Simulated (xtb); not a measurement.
**C3H12NSi+ (SMILES C[N+](C)(C)[SiH3]): GFN2-xTB**

Aim: a structure relaxation of C3H12NSi+. 

The calculation is run with xtb 6.7.1.

2 further runs of the same task are left out: 2 set aside as unsound or not needed.

## 1. Starting point

C3H12NSi+: 17 atoms, total charge +1, spin state singlet. As SMILES, `C[N+](C)(C)[SiH3]`. The shape is that of a GFN2-xTB optimisation. The run starts from this shape.

Bond lengths: C1–N2 1.469 Å, N2–C3 1.469 Å, N2–C4 1.469 Å, N2–Si5 1.905 Å, C1–H6 1.088 Å, C1–H7 1.091 Å, C1–H8 1.088 Å, C3–H9 1.088 Å, C3–H10 1.088 Å, C3–H11 1.091 Å, C4–H12 1.088 Å, C4–H13 1.091 Å, C4–H14 1.088 Å, Si5–H15 1.456 Å, Si5–H16 1.456 Å, Si5–H17 1.456 Å. Some angles: C1–N2–C3 108.9°, C1–N2–C4 109.0°, C1–N2–Si5 110.0°, C3–N2–C4 108.9°, C3–N2–Si5 110.0°, C4–N2–Si5 110.0°, N2–C1–H6 110.4°, N2–C1–H7 110.5°, N2–C1–H8 110.4°, N2–C3–H9 110.4°.

## 2. A structure relaxation at GFN2-xTB

File input.xyz:

```xyz
17
start
C     -0.369580     0.359680    -1.405600
N      0.051520    -0.024690    -0.051650
C      1.366580     0.568920     0.225480
C      0.165250    -1.487800     0.015430
Si    -1.222330     0.588420     1.225020
H     -0.444020     1.441870    -1.485920
H      0.352060     0.008220    -2.144140
H     -1.338900    -0.075960    -1.638620
H      1.709490     0.283130     1.217670
H      1.310710     1.654160     0.173860
H      2.101110     0.226700    -0.504450
H      0.486330    -1.797620     1.007550
H      0.895180    -1.847680    -0.710630
H     -0.793890    -1.952550    -0.202840
H     -1.197410     2.027760     1.007100
H     -2.432640    -0.097800     0.795280
H     -0.639440     0.125240     2.476470
```

The run is started by

```sh
$ xtb --opt vtight -c 1 --gfn 2 -P 1 -- input.xyz > out.txt 2> xtb.err
```

Output:

```text
* xtb version 6.7.1
   ID    Z sym.   atoms
    1    6 C      1, 3, 4
    2    7 N      2
    3   14 Si     5
    4    1 H      6-17

           -------------------------------------------------
          |                Calculation Setup                |
           -------------------------------------------------

          program call               : xtb --opt vtight -c 1 --gfn 2 -P 1 -- input.xyz
          coordinate file            : input.xyz
          omp threads                :                     1

           -------------------------------------------------
          |                 G F N 2 - x T B                 |
           -------------------------------------------------

      * Hamiltonian:
        H0-scaling (s, p, d)           1.850000    2.230000    2.230000
        zeta-weighting                 0.500000
      * Dispersion:
        s8                             2.700000
        a1                             0.520000
        a2                             5.000000
        s9                             5.000000
      * Repulsion:
        kExp                           1.500000    1.000000
        rExp                           1.000000
      * Coulomb:
        alpha                          2.000000
        third order                    shell-resolved
        anisotropic                    true
        a3                             3.000000
        a5                             4.000000
        cn-shift                       1.200000
        cn-exp                         4.000000
        max-rad                        5.000000

          ...................................................
          :                      SETUP                      :
          :.................................................:
          :  # basis functions                  38          :
          :  # atomic orbitals                  37          :
          :  # shells                           23          :
          :  # electrons                        32          :
          :  max. iterations                   250          :
          :  Hamiltonian                  GFN2-xTB          :
          :  restarted?                      false          :
          :  GBSA solvation                  false          :
          :  PC potential                    false          :
          :  electronic temp.          300.0000000     K    :
          :  accuracy                    1.0000000          :
          :  -> integral cutoff          0.2500000E+02      :
          :  -> integral neglect         0.1000000E-07      :
          :  -> SCF convergence          0.1000000E-05 Eh   :
          :  -> wf. convergence          0.1000000E-03 e    :
          :  Broyden damping             0.4000000          :
          :  net charge                          1          :
          :  unpaired electrons                  0          :
          ...................................................

 iter      E             dE          RMSdq      gap      omega  full diag
   1    -16.9034748 -0.169035E+02  0.529E+00    6.47       0.0  T
   2    -17.0221187 -0.118644E+00  0.394E+00    5.70       1.0  T
   3    -17.0242976 -0.217893E-02  0.221E+00    5.76       1.0  T
[... 7 lines of this table left out ...]
  11    -17.0248832 -0.259467E-08  0.100E-04    5.82     242.1  T

   *** convergence criteria satisfied after 11 iterations ***

         #    Occupation            Energy/Eh            Energy/eV
      -------------------------------------------------------------
         1        2.0000           -0.9431951             -25.6656
       ...           ...                  ...                  ...
        10        2.0000           -0.6598193             -17.9546
        11        2.0000           -0.6423099             -17.4781
        12        2.0000           -0.6422986             -17.4778
[... 8 lines of this table left out ...]
        21                         -0.2742927              -7.4639
       ...                                ...                  ...
        37                          0.4906177              13.3504
      -------------------------------------------------------------
                  HL-Gap            0.2139330 Eh            5.8214 eV
             Fermi-level           -0.5066028 Eh          -13.7854 eV

 SCC (total)                   0 d,  0 h,  0 min,  0.025 sec
 SCC setup                      ...        0 min,  0.000 sec (  0.839%)
 Dispersion                     ...        0 min,  0.000 sec (  0.625%)
 classical contributions        ...        0 min,  0.000 sec (  0.229%)
 integral evaluation            ...        0 min,  0.003 sec ( 12.675%)
 iterations                     ...        0 min,  0.012 sec ( 47.514%)
 molecular gradient             ...        0 min,  0.009 sec ( 37.005%)
 printout                       ...        0 min,  0.000 sec (  1.018%)

[... 3 lines left out ...]
         :: total energy             -16.808357772191 Eh    ::
[... 39 lines left out ...]
          :   energy convergence         0.1000000E-06 Eh   :
          :   grad. convergence          0.2000000E-03 Eh/α :
[... 26 lines left out ...]
 * total energy  :   -16.8083578 Eh     change       -0.8152057E-10 Eh
[... 16 lines left out ...]
 * total energy  :   -16.8083582 Eh     change       -0.4580295E-06 Eh
[... 15 lines left out ...]
 * total energy  :   -16.8083585 Eh     change       -0.2286088E-06 Eh
[... 15 lines left out ...]
 * total energy  :   -16.8083585 Eh     change       -0.8957238E-07 Eh
[... 4 lines left out ...]
   *** GEOMETRY OPTIMIZATION CONVERGED AFTER 4 ITERATIONS ***
[... 2 lines left out ...]
 total energy gain   :        -0.0000008 Eh       -0.0005 kcal/mol
[... 15 lines left out ...]
 final structure:
[... 38 lines left out ...]
          |                Final Singlepoint                |
[... 18 lines left out ...]
          :  -> SCF convergence          0.1000000E-05 Eh   :
          :  -> wf. convergence          0.1000000E-03 e    :
[... 10 lines left out ...]
   *** convergence criteria satisfied after 3 iterations ***
[... 25 lines left out ...]
         :::::::::::::::::::::::::::::::::::::::::::::::::::::
         ::                     SUMMARY                     ::
         :::::::::::::::::::::::::::::::::::::::::::::::::::::
         :: total energy             -16.808358548493 Eh    ::
         :: gradient norm              0.000060696894 Eh/a0 ::
         :: HOMO-LUMO gap              5.827672778056 eV    ::
         ::.................................................::
         :: SCC energy               -17.024890955454 Eh    ::
         :: -> isotropic ES            0.100373547717 Eh    ::
         :: -> anisotropic ES         -0.005400135569 Eh    ::
         :: -> anisotropic XC          0.005897823195 Eh    ::
         :: -> dispersion             -0.009708099757 Eh    ::
         :: repulsion energy           0.216532406961 Eh    ::
         :: add. restraining           0.000000000000 Eh    ::
         :: total charge               1.000000000000 e     ::
         :::::::::::::::::::::::::::::::::::::::::::::::::::::

           -------------------------------------------------
          |                Property Printout                |
           -------------------------------------------------

    * Orbital Energies and Occupations

         #    Occupation            Energy/Eh            Energy/eV
      -------------------------------------------------------------
         1        2.0000           -0.9433204             -25.6691
       ...           ...                  ...                  ...
         4        2.0000           -0.8109448             -22.0669
         5        2.0000           -0.7501512             -20.4127
         6        2.0000           -0.7157570             -19.4767
[... 20 lines of this table left out ...]
        27                          0.0243414               0.6624
       ...                                ...                  ...
        37                          0.4901401              13.3374
      -------------------------------------------------------------
                  HL-Gap            0.2141630 Eh            5.8277 eV
             Fermi-level           -0.5066301 Eh          -13.7861 eV

     #   Z          covCN         q      C6AA      α(0)
     1   6 C        3.755    -0.086    22.196     6.718
     2   7 N        3.521    -0.035    21.905     6.951
     3   6 C        3.755    -0.086    22.196     6.718
[... 13 lines of this table left out ...]
    17   1 H        0.920    -0.007     3.185     2.791

 Mol. C6AA /au·bohr⁶  :       2127.446024
 Mol. C8AA /au·bohr⁸  :      57992.513787
 Mol. α(0) /au        :         73.753108

Wiberg/Mayer (AO) data.
largest (>0.10) Wiberg bond orders for each atom

 ---------------------------------------------------------------------------
     #   Z sym  total        # sym  WBO       # sym  WBO       # sym  WBO
 ---------------------------------------------------------------------------
     1   6 C    3.941 --     2 N    0.984     6 H    0.980     8 H    0.980
                             7 H    0.972
     2   7 N    3.683 --     3 C    0.984     1 C    0.984     4 C    0.984
                             5 Si   0.641
     3   6 C    3.941 --     2 N    0.984     9 H    0.980    10 H    0.980
                            11 H    0.972
     4   6 C    3.941 --     2 N    0.984    14 H    0.980    12 H    0.980
                            13 H    0.972
     5  14 Si   3.338 --    17 H    0.897    15 H    0.897    16 H    0.897
                             2 N    0.641
     6   1 H    0.993 --     1 C    0.980
     7   1 H    0.991 --     1 C    0.972
     8   1 H    0.993 --     1 C    0.980
[... 8 lines of this table left out ...]
    17   1 H    1.000 --     5 Si   0.897
 ---------------------------------------------------------------------------

Topologies differ in total number of bonds
Writing topology from bond orders to xtbtopo.mol

molecular dipole:
                 x           y           z       tot (Debye)
 q only:       -0.628       0.302       0.629
   full:       -0.468       0.225       0.469       1.780
molecular quadrupole (traceless):
                xx          xy          yy          xz          yz          zz
 q only:        0.777      -1.472      -1.571      -3.064       1.475       0.793
  q+dip:        0.507      -0.959      -1.024      -1.998       0.962       0.517
   full:        0.867      -1.642      -1.752      -3.418       1.646       0.884

           -------------------------------------------------
          |                Geometry Summary                 |
           -------------------------------------------------

      molecular mass/u    :       90.2196986
   center of mass at/Å    :       -0.2176504       0.1047921       0.2182082
  moments of inertia/u·Å² :        0.1074434E+03   0.1725080E+03   0.1725092E+03
rotational constants/cm⁻¹ :        0.1568979E+00   0.9772085E-01   0.9772018E-01

 * 15 selected distances

     #   Z          #   Z                                           value/Å
     1   6 C        2   7 N                                       1.4691683
     2   7 N        3   6 C                                       1.4691461
     2   7 N        4   6 C                                       1.4691751 (max)
     1   6 C        6   1 H                                       1.0879324
     1   6 C        7   1 H                                       1.0905402
     1   6 C        8   1 H                                       1.0879210
     3   6 C        9   1 H                                       1.0879180
     3   6 C       10   1 H                                       1.0879375
     3   6 C       11   1 H                                       1.0905508
     4   6 C       12   1 H                                       1.0879322
     4   6 C       13   1 H                                       1.0905379
     4   6 C       14   1 H                                       1.0879127 (min)
     5  14 Si      15   1 H                                       1.4561571
     5  14 Si      16   1 H                                       1.4561614
     5  14 Si      17   1 H                                       1.4561616

 * 3 distinct bonds (by element types)

   Z      Z             #   av. dist./Å        max./Å        min./Å
   1 H    6 C           9     1.0887981     1.0905508     1.0879127
   6 C    7 N           3     1.4691632     1.4691751     1.4691461
   1 H   14 Si          3     1.4561600     1.4561616     1.4561571

optimized geometry written to: xtbopt.xyz

           -------------------------------------------------
          | TOTAL ENERGY              -16.808358548493 Eh   |
          | GRADIENT NORM               0.000060696894 Eh/α |
          | HOMO-LUMO GAP               5.827672778056 eV   |
           -------------------------------------------------

------------------------------------------------------------------------
------------------------------------------------------------------------
 total:
 * wall-time:     0 d,  0 h,  0 min,  0.159 sec
 *  cpu-time:     0 d,  0 h,  0 min,  0.129 sec
 * ratio c/w:     0.815 speedup
 SCF:
 * wall-time:     0 d,  0 h,  0 min,  0.025 sec
 *  cpu-time:     0 d,  0 h,  0 min,  0.021 sec
 * ratio c/w:     0.838 speedup
 ANC optimizer:
 * wall-time:     0 d,  0 h,  0 min,  0.097 sec
 *  cpu-time:     0 d,  0 h,  0 min,  0.089 sec
 * ratio c/w:     0.915 speedup
```

Standard error:

```text
normal termination of xtb
```

It also wrote xtbopt.xyz:

```text
17
 energy: -16.808358548493 gnorm: 0.000060696894 xtb: 6.7.1
C           -0.36974435995531        0.35969068152691       -1.40531366919734
N            0.05105311510172       -0.02458836322699       -0.05116663164390
C            1.36615093819826        0.56891015646553        0.22572171031144
C            0.16492086077881       -1.48783599403199        0.01528417705897
Si          -1.22159629026223        0.58820232029232        1.22471919331706
H           -0.44577038781917        1.44200720994578       -1.48536217804549
H            0.35304798747024        0.00972732006066       -2.14313113801723
H           -1.33833589778727       -0.07702225147948       -1.63915998163345
H            1.70823669315166        0.28500814280754        1.21866797938414
H            1.31077429660732        1.65410982187485        0.17202844604510
H            2.10096955370966        0.22511950646000       -0.50307902075882
H            0.48666563990102       -1.79802325238541        1.00718157995325
H            0.89438246861548       -1.84711231128072       -0.71140623935837
H           -0.79437822081776       -1.95254300467169       -0.20230813294245
H           -1.19585638036499        2.02766660807245        1.00637720454408
H           -2.43175147636022       -0.09818465014211        0.79483192240644
H           -0.63874854016723        0.12486805971236        2.47612477857657
```

Wall time 0.24 s (1 thread of Intel Xeon at 2.50GHz (Skylake/Cascade Lake), shared host).

Steps, from the record of the run:

| step | energy from the first frame kept (eV) |
| --- | --- |
| 0 | 0.0000 |
| 1 | 0.0000 |
| 2 | 0.0000 |
| 3 | 0.0000 |

After the run. Bond lengths: C1–N2 1.469 Å, N2–C3 1.469 Å, N2–C4 1.469 Å, N2–Si5 1.903 Å, C1–H6 1.088 Å, C1–H7 1.091 Å, C1–H8 1.088 Å, C3–H9 1.088 Å, C3–H10 1.088 Å, C3–H11 1.091 Å, C4–H12 1.088 Å, C4–H13 1.091 Å, C4–H14 1.088 Å, Si5–H15 1.456 Å, Si5–H16 1.456 Å, Si5–H17 1.456 Å. Some angles: C1–N2–C3 108.9°, C1–N2–C4 108.9°, C1–N2–Si5 110.0°, C3–N2–C4 108.9°, C3–N2–Si5 110.0°, C4–N2–Si5 110.0°, N2–C1–H6 110.4°, N2–C1–H7 110.5°, N2–C1–H8 110.4°, N2–C3–H9 110.4°.

## 3. Outcome

At GFN2-xTB:

| quantity | value |
| --- | --- |
| total energy at the end | -16.80836 Eh |
| HOMO energy | -16.70 eV |
| LUMO energy | -10.87 eV |
| HOMO–LUMO gap | 5.83 eV |
| dispersion energy | -25.49 kJ/mol |
| mean polarisability (D4 model) | 73.8 bohr³ |

In words: At the final geometry: Bond lengths: C1–N2 1.469 Å, N2–C3 1.469 Å, N2–C4 1.469 Å, N2–Si5 1.903 Å, C1–H6 1.088 Å, C1–H7 1.091 Å, C1–H8 1.088 Å, C3–H9 1.088 Å, C3–H10 1.088 Å, C3–H11 1.091 Å, C4–H12 1.088 Å, C4–H13 1.091 Å, C4–H14 1.088 Å, Si5–H15 1.456 Å, Si5–H16 1.456 Å, Si5–H17 1.456 Å. Some angles: C1–N2–C3 108.9°, C1–N2–C4 108.9°, C1–N2–Si5 110.0°, C3–N2–C4 108.9°, C3–N2–Si5 110.0°, C4–N2–Si5 110.0°, N2–C1–H6 110.4°, N2–C1–H7 110.5°, N2–C1–H8 110.4°, N2–C3–H9 110.4°. The optimisation took 4 steps and changed the energy by -0.000 eV. Mulliken charges run from -0.09 on C1 to +0.53 on Si5.
